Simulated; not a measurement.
# C₂H₆SSi, SMILES C=C([SiH3])S: a rigid scan of one bond length

Program: an electronic-structure code, Python API.

`c2h6ssi_scan.py`:
```python
# -*- coding: utf-8 -*-
import dft as az
import numpy as np

BASIS = "def2-SVP"
FUNCTIONAL = "r2SCAN"

molecule = (
    az.Crystal.molecule()
    .atom("C", (-0.6045, 1.2376, 0.0831))
    .atom("C", (0.1038, 0.2252, -0.2651))
    .atom("Si", (0.0431, -1.3949, 0.6249))
    .atom("S", (1.2842, 0.3245, -1.6146))
    .atom("H", (-1.3441, 1.2394, 0.8908))
    .atom("H", (-0.617, 2.2381, -0.4734))
    .atom("H", (1.4368, -1.705, 1.2194))
    .atom("H", (-0.302, -2.4807, -0.2748))
    .atom("H", (-0.899, -1.31, 1.7989))
    .atom("H", (0.9815, 1.5748, -1.9862))
)

symbols = [site.symbol for site in molecule.cartesian_sites]
start = np.array([site.position_ang for site in molecule.cartesian_sites])
axis = (start[5] - start[0]) / np.linalg.norm(start[5] - start[0])
moving = [5]
lengths, energies = [1.008, 1.053, 1.099, 1.145, 1.191, 1.237, 1.282, 1.351], []
for length in lengths:
    xyz = start.copy()
    xyz[moving] += (length - np.linalg.norm(start[5] - start[0])) * axis
    point = az.Crystal.molecule()
    for symbol, place in zip(symbols, xyz):
        point = point.atom(symbol, place.tolist())
    calc = point.calculation()
    calc = calc.basis(gaussian=BASIS)
    calc = calc.functional(FUNCTIONAL)
    data = calc.run(threads=1).report
    energies.append(data["free_energy_ev"])
    print(f"r = {length:6.3f} A  E = {energies[-1]:.5f} eV  <S^2> = {abs(data['mean_field']['state']['spin_squared']):.3f}")

fit = np.polynomial.Polynomial.fit(lengths, np.array(energies) - min(energies), 4).convert()
roots = [r.real for r in fit.deriv().roots() if abs(r.imag) < 1e-9 and fit.deriv(2)(r.real) > 0]
r_e = min(roots, key=lambda r: abs(r - lengths[int(np.argmin(energies))]))
print(f"minimum of the fit at {r_e:.4f} A, force constant {fit.deriv(2)(r_e):.2f} eV/A^2")
```

```console
$ python c2h6ssi_scan.py
r =  1.008 A  E = -20873.25465 eV  <S^2> = 0.000
r =  1.053 A  E = -20873.38383 eV  <S^2> = 0.000
r =  1.099 A  E = -20873.42429 eV  <S^2> = 0.000
r =  1.145 A  E = -20873.39355 eV  <S^2> = 0.000
r =  1.191 A  E = -20873.30865 eV  <S^2> = 0.000
r =  1.237 A  E = -20873.18304 eV  <S^2> = 0.000
r =  1.282 A  E = -20873.03097 eV  <S^2> = 0.000
r =  1.351 A  E = -20872.75925 eV  <S^2> = 0.000
minimum of the fit at 1.1003 A, force constant 33.49 eV/A^2
```

Reading the output:
- Total energies depend on the basis set; only differences at equal settings carry meaning.
- The rest of the molecule is held rigid at a force-field or estimated start geometry, and the basis set is modest; single-reference methods fail as a bond breaks.
- The orbitals are restricted, so S² is zero by construction.
- Finished in 14 s on 1 thread of AMD EPYC 9R45 96-Core Processor (Zen 5) (shared host), peak memory 0.22 GiB.
